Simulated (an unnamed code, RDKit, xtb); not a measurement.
# Solving BSi2H5OF, step by step, part 2 of 3

Given the formula BSi2H5OF (odd number of electrons) and nothing else, which arrangement of the atoms is the most stable in the gas at 298.15 K, and what are its properties?

xtb, the unnamed code and PySCF; isolated molecules. The steps go on from the part before.

### Step 6. Third filter: density-functional geometries

6 candidates are relaxed at B3LYP/6-31G* (chosen among the lowest in one piece). The first, c179c:

input.yaml

```yaml
crystal:
  periodic: [false, false, false]
  atoms:
    - {symbol: B, position_ang: [-0.686424, 0.051307, 0.052641]}
    - {symbol: F, position_ang: [1.948492, -2.194647, -1.623301]}
    - {symbol: O, position_ang: [0.150223, -0.648915, -0.754839]}
    - {symbol: Si, position_ang: [0.517624, -1.566844, -2.000331]}
    - {symbol: Si, position_ang: [0.058667, 1.008458, 1.508897]}
    - {symbol: H, position_ang: [-0.375267, -2.704233, -2.152486]}
    - {symbol: H, position_ang: [0.728613, -0.729687, -3.169603]}
    - {symbol: H, position_ang: [-1.846286, 0.024457, -0.193128]}
    - {symbol: H, position_ang: [1.467836, 1.123552, 1.895222]}
    - {symbol: H, position_ang: [-0.670361, 1.808287, 2.500123]}
basis:
  gaussian: {orbitals: 6-31G_st_-spherical.json}
magnetization: {spin_polarized: true, initial_magnetization: 1}
hamiltonian: {xc: {name: B3LYP}}
relax: {f_tol: 0.003}
```

The basis set 6-31G* is read from a file made from the Basis Set Exchange's data (not shown).

On the command line:

```sh
$ dft run input.yaml --threads 2 --pin off --max-ram 4350MiB --events-out events.jsonl --progress --plain --runs-dir runs
```

The program printed:

```text
Warning: RAYON_NUM_THREADS=2 ignored (pool sized by the plan → 2); use --threads N
The last accepted step is kept in runs//last_step.txt (removed where the run ends without a failure and the disk answers)
Functional definition: B3LYP
  name "B3LYP"
  parameter a0 = 0.2
  parameter ax = 0.72
  parameter ac = 0.81
  exchange = (1 - a0 - ax)*slater_x + ax*b88_x + a0*exact_x
  correlation = (1 - ac)*vwn_rpa_c + ac*lyp_c
953 factors; integrals over basis functions are off by at most 4.9e-4 eV
mean field evaluation 1: about -21273.2540 eV, gradient 3.9e1 eV
mean field evaluation 2: about -21259.4200 eV, gradient 7.2e1 eV
mean field evaluation 4: about -21278.5936 eV, gradient 4.6e0 eV
mean field evaluation 8: about -21278.7281 eV, gradient 8.2e-2 eV
mean field evaluation 16: about -21278.7282 eV, gradient 3.8e-5 eV
mean field -21278.72815123 eV, -781.9788363178 hartree, gradient 3.8e-5 eV, S^2 0.752909; 0 other end points of the search recorded, 0 dependent functions left out
the calculation of the forces begins
reference -21278.72843930 eV, -781.9788469040 hartree; 28, 27 occupied and 60, 61 virtual orbitals, 953 factors
relax step   1: F+E_penalty+E_count = -21278.72815123 eV  Δ(F+E_penalty+E_count) = +0.000e0 eV  max|allowed force component| = 1.264e0 eV/Å  Δτ_max = 0.0000 Å  (28 SCF iters, accepted)
these checks for a lower state are left out or cut short: starts, cluster_reference, orbital_swaps, neighbouring_geometries, increment
953 factors; integrals over basis functions are off by at most 5.3e-4 eV
mean field -21278.89213705 eV, -781.9848626854 hartree, gradient 1.4e-5 eV, S^2 0.753076; 0 other end points of the search recorded, 0 dependent functions left out
the calculation of the forces begins
reference -21278.89242780 eV, -781.9848733703 hartree; 28, 27 occupied and 60, 61 virtual orbitals, 953 factors
relax step   2: F+E_penalty+E_count = -21278.89213705 eV  Δ(F+E_penalty+E_count) = -1.640e-1 eV  max|allowed force component| = 7.010e-1 eV/Å  Δτ_max = 0.0978 Å  (33 SCF iters, accepted)
these checks for a lower state are left out or cut short: starts, cluster_reference, orbital_swaps, neighbouring_geometries, increment
953 factors; integrals over basis functions are off by at most 5.5e-4 eV
mean field -21278.92042776 eV, -781.9859023500 hartree, gradient 2.3e-5 eV, S^2 0.753191; 0 other end points of the search recorded, 0 dependent functions left out
the calculation of the forces begins
reference -21278.92072018 eV, -781.9859130963 hartree; 28, 27 occupied and 60, 61 virtual orbitals, 953 factors
relax step   3: F+E_penalty+E_count = -21278.92042776 eV  Δ(F+E_penalty+E_count) = -2.829e-2 eV  max|allowed force component| = 2.632e-1 eV/Å  Δτ_max = 0.0501 Å  (33 SCF iters, accepted)
[... from here on, the SCF cycles and remarks between the steps are left out ...]
relax step   4: F+E_penalty+E_count = -21278.92892397 eV  Δ(F+E_penalty+E_count) = -8.496e-3 eV  max|allowed force component| = 3.406e-1 eV/Å  Δτ_max = 0.1302 Å  (31 SCF iters, accepted)
relax step   5: F+E_penalty+E_count = -21278.93536612 eV  Δ(F+E_penalty+E_count) = -6.442e-3 eV  max|allowed force component| = 3.175e-1 eV/Å  Δτ_max = 0.0535 Å  (31 SCF iters, accepted)
relax step   6: F+E_penalty+E_count = -21278.95525886 eV  Δ(F+E_penalty+E_count) = -1.989e-2 eV  max|allowed force component| = 1.787e-1 eV/Å  Δτ_max = 0.1483 Å  (31 SCF iters, accepted)
relax step   7: F+E_penalty+E_count = -21278.95760979 eV  Δ(F+E_penalty+E_count) = -2.351e-3 eV  max|allowed force component| = 4.340e-1 eV/Å  Δτ_max = 0.1976 Å  (30 SCF iters, accepted)
relax step   8: F+E_penalty+E_count = -21278.98303881 eV  Δ(F+E_penalty+E_count) = -2.543e-2 eV  max|allowed force component| = 1.163e-1 eV/Å  Δτ_max = 0.1457 Å  (30 SCF iters, accepted)
relax step   9: F+E_penalty+E_count = -21278.98785176 eV  Δ(F+E_penalty+E_count) = -4.813e-3 eV  max|allowed force component| = 6.266e-2 eV/Å  Δτ_max = 0.1017 Å  (31 SCF iters, accepted)
relax step  10: F+E_penalty+E_count = -21278.98281268 eV  Δ(F+E_penalty+E_count) = +5.039e-3 eV  max|allowed force component| = 3.093e-1 eV/Å  Δτ_max = 0.1477 Å  (31 SCF iters, rejected (line search))
relax step  11: F+E_penalty+E_count = -21278.99308559 eV  Δ(F+E_penalty+E_count) = -5.234e-3 eV  max|allowed force component| = 2.319e-2 eV/Å  Δτ_max = 0.0736 Å  (32 SCF iters, accepted)
relax step  12: F+E_penalty+E_count = -21278.99549209 eV  Δ(F+E_penalty+E_count) = -2.406e-3 eV  max|allowed force component| = 1.052e-1 eV/Å  Δτ_max = 0.0975 Å  (31 SCF iters, accepted)
relax step  13: F+E_penalty+E_count = -21278.99635353 eV  Δ(F+E_penalty+E_count) = -8.614e-4 eV  max|allowed force component| = 1.024e-1 eV/Å  Δτ_max = 0.0349 Å  (32 SCF iters, accepted)
relax step  14: F+E_penalty+E_count = -21278.99771896 eV  Δ(F+E_penalty+E_count) = -1.365e-3 eV  max|allowed force component| = 5.050e-2 eV/Å  Δτ_max = 0.0321 Å  (32 SCF iters, accepted)
relax step  15: F+E_penalty+E_count = -21278.99768367 eV  Δ(F+E_penalty+E_count) = +3.529e-5 eV  max|allowed force component| = 4.268e-2 eV/Å  Δτ_max = 0.0166 Å  (26 SCF iters, rejected (line search))
relax step  16: F+E_penalty+E_count = -21278.99787966 eV  Δ(F+E_penalty+E_count) = -1.607e-4 eV  max|allowed force component| = 7.253e-3 eV/Å  Δτ_max = 0.0081 Å  (26 SCF iters, accepted)
relax step  17: F+E_penalty+E_count = -21278.99804722 eV  Δ(F+E_penalty+E_count) = -1.676e-4 eV  max|allowed force component| = 1.194e-2 eV/Å  Δτ_max = 0.0259 Å  (32 SCF iters, accepted)
relax step  18: F+E_penalty+E_count = -21278.99809826 eV  Δ(F+E_penalty+E_count) = -5.104e-5 eV  max|allowed force component| = 9.440e-3 eV/Å  Δτ_max = 0.0176 Å  (26 SCF iters, accepted)
relax step  19: F+E_penalty+E_count = -21278.99809861 eV  Δ(F+E_penalty+E_count) = -3.524e-7 eV  max|allowed force component| = 7.739e-3 eV/Å  Δτ_max = 0.0071 Å  (25 SCF iters, accepted)
relax step  20: F+E_penalty+E_count = -21278.99810246 eV  Δ(F+E_penalty+E_count) = -3.851e-6 eV  max|allowed force component| = 7.835e-3 eV/Å  Δτ_max = 0.0028 Å  (25 SCF iters, accepted)
relax step  21: F+E_penalty+E_count = -21278.99810995 eV  Δ(F+E_penalty+E_count) = -7.489e-6 eV  max|allowed force component| = 3.566e-3 eV/Å  Δτ_max = 0.0025 Å  (25 SCF iters, accepted)
these checks for a lower state are left out or cut short: starts, cluster_reference, orbital_swaps, neighbouring_geometries, increment
953 factors; integrals over basis functions are off by at most 5.9e-4 eV
mean field -21278.99811112 eV, -781.9887571606 hartree, gradient 3.5e-5 eV, S^2 0.753261; 0 other end points of the search recorded, 0 dependent functions left out
the calculation of the forces begins
reference -21278.99840379 eV, -781.9887679162 hartree; 28, 27 occupied and 60, 61 virtual orbitals, 953 factors
relax step  22: F+E_penalty+E_count = -21278.99811112 eV  Δ(F+E_penalty+E_count) = -1.165e-6 eV  max|allowed force component| = 1.024e-3 eV/Å  Δτ_max = 0.0006 Å  (21 SCF iters, accepted)
953 factors; integrals over basis functions are off by at most 5.9e-4 eV
mean field evaluation 160: about -21278.6992 eV, gradient 7.5e0 eV
mean field -21278.99811112 eV, -781.9887571606 hartree, gradient 3.5e-5 eV, S^2 0.753261; 1 other end points of the search recorded, 0 dependent functions left out
the calculation of the forces begins
reference -21278.99840379 eV, -781.9887679162 hartree; 28, 27 occupied and 60, 61 virtual orbitals, 953 factors
Total energy: -21278.99840379 eV, -781.9887679162 hartree
Atom 0 at    -0.380540    -0.136711     0.132789 Å, force    -0.000181    -0.000571    -0.000869 eV/Å
Atom 1 at     1.413273    -2.785772    -1.670631 Å, force     0.000288    -0.000236     0.000160 eV/Å
Atom 2 at     0.565980    -0.420544    -0.813577 Å, force     0.000227    -0.000396    -0.000259 eV/Å
Atom 3 at     0.528925    -1.504682    -2.071173 Å, force    -0.000411     0.001024     0.000061 eV/Å
Atom 4 at    -0.018009     1.214436     1.527796 Å, force     0.000268     0.000204     0.000172 eV/Å
Atom 5 at    -0.864253    -1.944840    -2.312399 Å, force     0.000101     0.000046     0.000210 eV/Å
Atom 6 at     1.157124    -0.858211    -3.241230 Å, force     0.000067    -0.000183     0.000087 eV/Å
Atom 7 at    -1.451499    -0.683079     0.099616 Å, force    -0.000123     0.000304     0.000525 eV/Å
Atom 8 at     1.305085     1.847201     1.762591 Å, force    -0.000055    -0.000072    -0.000065 eV/Å
Atom 9 at    -0.962969     1.443936     2.649411 Å, force    -0.000182    -0.000121    -0.000022 eV/Å
Dipole moment:    -0.159427     0.100130    -0.158406 e Å
```

Run time: 96 s. Hardware: 2 threads of Arm Neoverse V2, shared host.

Energy change by step (eV): 0.0000, -0.1640, -0.1923, -0.2008, -0.2072, -0.2271, -0.2295, -0.2549, -0.2597, -0.2547, -0.2649, -0.2673, -0.2682, -0.2696, -0.2695, -0.2697, -0.2699, -0.2699, -0.2699, -0.2700, -0.2700, -0.2700.

After the run. Bond lengths: B1–O3 1.368 Å, F2–Si4 1.607 Å, O3–Si4 1.661 Å, B1–Si5 1.976 Å, Si4–H6 1.481 Å, Si4–H7 1.477 Å, B1–H8 1.203 Å, Si5–H9 1.485 Å, Si5–H10 1.484 Å. Some angles: B1–O3–Si4 130.1°, O3–B1–Si5 120.2°, F2–Si4–O3 108.6°, O3–B1–H8 120.2°, Si5–B1–H8 119.6°, F2–Si4–H6 108.7°, F2–Si4–H7 108.2°, O3–Si4–H6 109.8°, O3–Si4–H7 107.7°, B1–Si5–H9 124.5°.

### Step 7. After refinement

```csv
label,spin,r2SCAN-D4/def2-SVP (kcal/mol),"B3LYP/6-31G*, relaxed (kcal/mol)",time,note
c195b,doublet,2.1,0.0,64 s,
c195a,doublet,2.5,0.0,99 s,
c179c,doublet,0.0,0.6,96 s,
c179a,doublet,0.7,1.7,95 s,
c047a,doublet,5.4,6.6,4.2 min,
c047b,doublet,5.6,6.6,61 s,same minimum as c047a
```

c195b: Bond lengths: B1–O3 1.356 Å, F2–Si4 1.614 Å, O3–Si4 1.669 Å, Si4–Si5 2.341 Å, B1–H6 1.203 Å, B1–H7 1.196 Å, Si4–H8 1.484 Å, Si5–H9 1.491 Å, Si5–H10 1.491 Å. Some angles: B1–O3–Si4 133.7°, F2–Si4–O3 107.4°, F2–Si4–Si5 108.2°, O3–Si4–Si5 112.5°, O3–B1–H6 120.2°, O3–B1–H7 118.0°, F2–Si4–H8 107.0°, O3–Si4–H8 105.8°, Si5–Si4–H8 115.5°, Si4–Si5–H9 113.3°.

c195a: Bond lengths: B1–O3 1.359 Å, F2–Si4 1.614 Å, O3–Si4 1.671 Å, Si4–Si5 2.333 Å, B1–H6 1.202 Å, B1–H7 1.196 Å, Si4–H8 1.488 Å, Si5–H9 1.491 Å, Si5–H10 1.491 Å. Some angles: B1–O3–Si4 130.0°, F2–Si4–O3 107.8°, F2–Si4–Si5 109.2°, O3–Si4–Si5 107.3°, O3–B1–H6 120.1°, O3–B1–H7 117.8°, F2–Si4–H8 107.0°, O3–Si4–H8 108.6°, Si5–Si4–H8 116.7°, Si4–Si5–H9 112.5°.

c179c: Bond lengths: B1–O3 1.368 Å, F2–Si4 1.607 Å, O3–Si4 1.661 Å, B1–Si5 1.976 Å, Si4–H6 1.481 Å, Si4–H7 1.477 Å, B1–H8 1.203 Å, Si5–H9 1.485 Å, Si5–H10 1.484 Å. Some angles: B1–O3–Si4 130.1°, O3–B1–Si5 120.2°, F2–Si4–O3 108.6°, O3–B1–H8 120.2°, Si5–B1–H8 119.6°, F2–Si4–H6 108.7°, F2–Si4–H7 108.2°, O3–Si4–H6 109.8°, O3–Si4–H7 107.7°, B1–Si5–H9 124.5°.

c179a: Bond lengths: B1–O3 1.364 Å, F2–Si4 1.607 Å, O3–Si4 1.655 Å, B1–Si5 1.991 Å, Si4–H6 1.476 Å, Si4–H7 1.480 Å, B1–H8 1.199 Å, Si5–H9 1.487 Å, Si5–H10 1.485 Å. Some angles: B1–O3–Si4 137.4°, O3–B1–Si5 126.3°, F2–Si4–O3 108.6°, O3–B1–H8 117.2°, Si5–B1–H8 116.4°, F2–Si4–H6 108.4°, F2–Si4–H7 108.5°, O3–Si4–H6 107.6°, O3–Si4–H7 110.4°, B1–Si5–H9 126.3°.

### Step 8. Are they minima? Harmonic frequencies

The lowest few in one piece go on as finalists (c047a drops out). Harmonic vibrations at B3LYP/6-31G* test each finalist and give the zero-point energy and the thermal terms. The first, c195b:

input.yaml

```yaml
crystal:
  periodic: [false, false, false]
  atoms:
    - {symbol: B, position_ang: [-0.552844, 0.585493, -0.242689]}
    - {symbol: F, position_ang: [0.767662, 2.416196, -3.179305]}
    - {symbol: O, position_ang: [-0.218710, 1.771211, -0.810008]}
    - {symbol: Si, position_ang: [1.136922, 2.325505, -1.610864]}
    - {symbol: Si, position_ang: [2.969365, 0.887874, -1.373223]}
    - {symbol: H, position_ang: [0.241285, -0.317518, -0.217712]}
    - {symbol: H, position_ang: [-1.645310, 0.477975, 0.231525]}
    - {symbol: H, position_ang: [1.347219, 3.714745, -1.133345]}
    - {symbol: H, position_ang: [3.352429, 0.652300, 0.048155]}
    - {symbol: H, position_ang: [4.160604, 1.362997, -2.134167]}
basis:
  gaussian:
    orbitals: 6-31G_st_-spherical.json
magnetization:
  spin_polarized: true
  initial_magnetization: 1
hamiltonian:
  xc: {name: B3LYP}
scf:
  lower_state_search: off
phonons: {}
```

The basis set 6-31G* is read from a file made from the Basis Set Exchange's data (not shown).

On the command line:

```sh
$ dft run input.yaml --threads 2 --pin off --max-ram 4350MiB --events-out events.jsonl --progress --plain --runs-dir runs
```

The program printed, shortened:

```text
Warning: RAYON_NUM_THREADS=2 ignored (pool sized by the plan → 2); use --threads N
[... 2 set-up lines as earlier in the session ...]
[...]
952 factors; integrals over basis functions are off by at most 5.5e-4 eV
[...]
mean field -21279.02600801 eV, -781.9897823523 hartree, gradient 2.4e-6 eV, S^2 0.752335; 0 other end points of the search recorded, 0 dependent functions left out
[...]
Atom 9 at     4.160604     1.362997    -2.134167 Å, force    -0.000198    -0.000045    -0.000310 eV/Å
Dipole moment:     0.239276    -0.008887     0.165737 e Å
Vibrations: 64.10 111.32 129.07 182.38 231.66 258.81 352.05 423.74 516.39 521.85 740.29 818.45 848.65 920.89 933.10 1032.56 1076.65 1245.19 1388.50 2214.49 2242.12 2268.50 2578.02 2685.52 cm⁻¹, zero-point energy 1.474439 eV
Checks for a lower state left out: stability, starts, cluster_reference, orbital_swaps, neighbouring_geometries, increment
```

Run time: 2.2 min. Hardware: 2 threads of Arm Neoverse V2, shared host.

### Step 9. Thermal terms of the finalists

At 298.15 K and 1 atm, ideal gas, rigid rotor and harmonic oscillator:

```csv
label,SMILES,spin,point group,lowest mode (cm⁻¹),zero-point (kcal/mol),G − E (kcal/mol)
c195b,BO[Si@H](F)[SiH2],doublet,C1,64,34.0,12.6
c195a,BO[Si@H](F)[SiH2],doublet,C1,55,34.0,12.4
c179c,F[SiH2]OB[SiH2],doublet,C1,59,33.5,11.7
c179a,F[SiH2]OB[SiH2],doublet,C1,26,33.6,11.7
```

Chiral structures get −RT ln 2 for their mirror image.

### Step 10. The final energy

Single points at CCSD(T)/def2-SVP + MP2/def2-TZVPP - MP2/def2-SVP on the refined geometries decide the order.

c195b, CCSD(T)/def2-SVP:

input.yaml: that of step 8 with these lines changed.

```diff
@@ -14,11 +14,5 @@
 basis:
-  gaussian:
-    orbitals: 6-31G_st_-spherical.json
-magnetization:
-  spin_polarized: true
-  initial_magnetization: 1
-hamiltonian:
-  xc: {name: B3LYP}
-scf:
-  lower_state_search: off
-phonons: {}
+  gaussian: {orbitals: def2-SVP}
+magnetization: {spin_polarized: true, initial_magnetization: 1}
+correlation: {method: ccsd_t, frozen_orbitals: {Si: 5, H: 0, F: 1, B: 1, O: 1}}
+scf: {omitted_lower_state_checks: [cluster_reference]}
```

On the command line:

```sh
$ dft run input.yaml --threads 2 --pin off --max-ram 4350MiB --events-out events.jsonl --progress --plain --runs-dir runs
```

The program printed, shortened:

```text
Warning: RAYON_NUM_THREADS=2 ignored (pool sized by the plan → 2); use --threads N
Functional definition: HF
  name "HF"
[...]
989 factors; integrals over basis functions are off by at most 1.0e-3 eV
[...]
mean field -21211.80327069 eV, -779.5193923213 hartree, gradient 1.2e-6 eV, S^2 0.757811; 0 other end points of the search recorded, 0 dependent functions left out
13 core orbitals not correlated: weight in the atoms' cores, before any rotation towards them, 1.000 or more for the frozen orbitals, at most 0.000 for the correlated occupied ones
reference -21211.80327069 eV, -779.5193923213 hartree; 15, 14 occupied and 75, 76 virtual orbitals, 989 factors
second order -16.98098356 eV of doubles, -0.00000000 eV of singles
cycle   1  -17.69671702 eV  change   -7.2e-1 eV  update   1.1e-1
[...]
cycle  11  -18.35075253 eV  change    4.1e-6 eV  update   2.3e-5
perturbative correction -0.41277258 eV, -0.0151691126 hartree
Total energy: -21230.56679580 eV, -780.2089391508 hartree
Checks for a lower state left out: cluster_reference
```

Wall time 30 s (2 threads of Arm Neoverse V2, shared host); peak memory 0.86 GiB.

### Step 11. c195b at MP2/def2-TZVPP

input.yaml: that of step 10 with these lines changed.

```diff
@@ -14,5 +14,10 @@
 basis:
-  gaussian: {orbitals: def2-SVP}
-magnetization: {spin_polarized: true, initial_magnetization: 1}
-correlation: {method: ccsd_t, frozen_orbitals: {Si: 5, H: 0, F: 1, B: 1, O: 1}}
-scf: {omitted_lower_state_checks: [cluster_reference]}
+  gaussian:
+    orbitals: def2-TZVPP
+total_charge: 0
+magnetization:
+  spin_polarized: true
+  initial_magnetization: 1
+correlation:
+  method: mp2
+  frozen_orbitals: {Si: 5, H: 0, F: 1, B: 1, O: 1}
```

On the command line:

```sh
$ dft run input.yaml --threads 2 --pin off --max-ram 4350MiB --events-out events.jsonl --progress --plain --runs-dir runs
```

The program printed, shortened:

```text
Warning: RAYON_NUM_THREADS=2 ignored (pool sized by the plan → 2); use --threads N
[... 2 set-up lines as earlier in the session ...]
[...]
1472 factors; integrals over basis functions are off by at most 9.1e-4 eV
[...]
mean field -21224.48982149 eV, -779.9856144637 hartree, gradient 8.3e-6 eV, S^2 0.760118; 0 other end points of the search recorded, 0 dependent functions left out
13 core orbitals not correlated: weight in the atoms' cores, before any rotation towards them, 1.000 or more for the frozen orbitals, at most 0.000 for the correlated occupied ones
reference -21224.48982149 eV, -779.9856144637 hartree; 15, 14 occupied and 219, 220 virtual orbitals, 1472 factors
second order -21.82063372 eV of doubles, -0.00000000 eV of singles
Total energy: -21246.31045521 eV, -780.7875079624 hartree
```

Wall time 9.3 s (2 threads of Arm Neoverse V2, shared host); peak memory 0.72 GiB.

(Part 2 of 3 ends here.)
